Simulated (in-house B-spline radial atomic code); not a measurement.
# Lv⁶⁹⁺: parity violation, electron EDM and field shifts

Aim: for Lv⁶⁹⁺, one electron outside the core [Kr] 4d10, the dipole amplitudes that the weak charge of the nucleus induces, the enhancement of an electron EDM and the field-shift constants, at three levels.

Program: an in-house B-spline radial atomic code, version 1. Level of theory: Dirac-Hartree-Fock, RPA and Brueckner orbitals, sums over states, B-spline basis. These are calculated values, not measurements, unless marked.

### Step 1. The atom as given

| Quantity | Value |
| --- | --- |
| element | livermorium (Z = 116) |
| charge | +69 |
| closed core | [Kr] 4d10 |
| nucleus | mass number 293, rms radius 6.123 fm |
| note | configuration taken from the isoelectronic series |

### Step 2. The run and its levels

Input settings, with the grid that the program derived:

```ini
basis_form = 2
Z = 116
core_configuration = [Kr] 4d10
rms_radius = 6.122588435307758
mass_number = 293
speed_of_light = 137.035999084
box_radius = 1.0
lmax = 6
intervals = 52
virtual_cutoff = 26912.0
```

Launch:

```sh
$ python run_mb.py task.json out
```

task.json holds these settings.

Main fields of the result record, rounded:

```text
{
  "status": "converged",
  "levels_used [hartree]": {
    "5s1/2": [-147.1524, -147.2638],
    "6s1/2": [-94.15544, -94.19671],
    "7s1/2": [-56.87905, -56.91362],
    "5p1/2": [-142.7365, -142.8518],
    "6p1/2": [-91.74304, -91.78665],
    "7p1/2": [-55.22624, -55.26357],
    "5p3/2": [-125.9377, -126.0108],
    "6p3/2": [-82.09191, -82.12728],
    "7p3/2": [-44.36565, -44.40163],
    "5d3/2": [-119.3363, -119.42],
    "6d3/2": [-78.37409, -78.41474],
    "7d3/2": [-42.07336, -42.11494],
    "5d5/2": [-116.4315, -116.5078],
    "6d5/2": [-76.51277, -76.55087],
    "7d5/2": [-39.77414, -39.81349]
  },
  "lowest_core_excitation [hartree]": 14.9004
}
```

Run time: 50 s. Hardware: 1 thread of Arm Neoverse N1, shared host; peak memory 0.25 GiB.

States that the finite box pushes up (7d3/2, 7d5/2, 7p1/2, 7p3/2, 7s1/2) are left out of the tables; the next lower states can be squeezed a little too.

Valence levels (eV):

```tsv
state	DHF	Brueckner	shift
5s1/2	-4004.22	-4007.25	-3.03
6s1/2	-2562.10	-2563.22	-1.12
5p1/2	-3884.06	-3887.20	-3.14
6p1/2	-2496.46	-2497.64	-1.19
5p3/2	-3426.94	-3428.93	-1.99
6p3/2	-2233.83	-2234.80	-0.963
5d3/2	-3247.31	-3249.58	-2.28
6d3/2	-2132.67	-2133.77	-1.11
5d5/2	-3168.26	-3170.34	-2.07
```

### Step 3. Weak-charge mixing

In the record:

```text
{
  "pnc": [
    ["6s1/2", "5s1/2", 0.19554, 0.17661, 0.17653],
    ["5d3/2", "5s1/2", 1.7292, 1.5749, 1.5786],
    ["6p1/2", "5p1/2", 0.20473, 0.19043, 0.19108],
    ["5p3/2", "5p1/2", 1.8867, 1.7309, 1.7342],
    ["7s1/2", "5s1/2", 0.1872, 0.17354, 0.17372]
  ]
}
```

Size of E1 per unit weak charge (10⁻¹¹ e bohr):

```tsv
pair of states	DHF	RPA	Brueckner + RPA
6s1/2 – 5s1/2	0.1955	0.1766	0.1765
5d3/2 – 5s1/2	1.729	1.575	1.579
6p1/2 – 5p1/2	0.2047	0.1904	0.1911
5p3/2 – 5p1/2	1.887	1.731	1.734
```

### Step 4. T-violating constants

In the record:

```text
{
  "edm": [
    ["5s1/2", 2331.3, 2102.3, 2107.1, -22.108, -19.944, -19.99],
    ["6s1/2", 3536.5, 3454.3, 3460.0, -33.566, -32.794, -32.848],
    ["5p1/2", -2408.1, -2185.3, -2189.9, 22.837, 20.733, 20.777],
    ["6p1/2", -3605.2, -3528.5, -3534.3, 34.219, 33.5, 33.555]
  ]
}
```

Enhancement factor of the electron EDM:

```tsv
state	DHF	RPA	Brueckner + RPA
5s1/2	2331	2102	2107
6s1/2	3536	3454	3460
5p1/2	-2408	-2185	-2190
6p1/2	-3605	-3528	-3534
```

### Step 5. Response to the nuclear radius

In the record:

```text
{
  "field_shift [state, GHz/fm^2 (three levels)]": [
    ["5s1/2", 67545.0, 66272.0, 66384.0],
    ["6s1/2", 36228.0, 35441.0, 35471.0],
    ["5p1/2", 19049.0, 15856.0, 15893.0],
    ["6p1/2", 10395.0, 8645.7, 8655.7],
    ["5p3/2", 0.15974, -1971.1, -1978.0],
    ["6p3/2", 0.10012, -1193.5, -1195.4],
    ["5d3/2", 0.00377, -1790.1, -1794.7],
    ["6d3/2", 0.0025251, -1120.6, -1121.7],
    ["5d5/2", 6.417e-07, -1602.2, -1605.4],
    ["6d5/2", 5.1392e-07, -1025.2, -1025.7]
  ]
}
```

Field-shift constants (GHz/fm²):

```tsv
state	DHF	RPA	Brueckner + RPA
5s1/2	67545	66272	66384
6s1/2	36228	35441	35471
5p1/2	19049	15856	15893
6p1/2	10395	8646	8656
5p3/2	0.1597	-1971	-1978
6p3/2	0.1001	-1194	-1195
5d3/2	0.003770	-1790	-1795
6d3/2	0.002525	-1121	-1122
```

### Step 6. What came out

| quantity | value |
| --- | --- |
| E1 (6s1/2 – 5s1/2) per unit weak charge | 0.1765 × 10⁻¹¹ e bohr |
| EDM enhancement, 5s1/2 | 2107 |
| atomic EDM per C_SP and nucleon, 5s1/2 | -19.99 × 10⁻²⁰ e cm |
| field shift, 5s1/2 | 66384 GHz/fm² |

**Reading.** For 6s1/2 – 5s1/2 core polarisation (RPA) moves the amplitude by -9.7 % and the Brueckner orbitals by a further -0.045 %. The EDM enhancement of 5s1/2 is 2107, so in that state the EDM exceeds the electron's own. These effects come from s and p1/2 electrons at the nucleus and grow steeply with Z. 5p3/2 has no density at the nucleus, so its DHF field shift is near zero; the RPA value, -1971 GHz/fm², comes from the core's response and has the opposite sign to that of the s states. Breit, QED, the neutron skin and higher orders are left out.
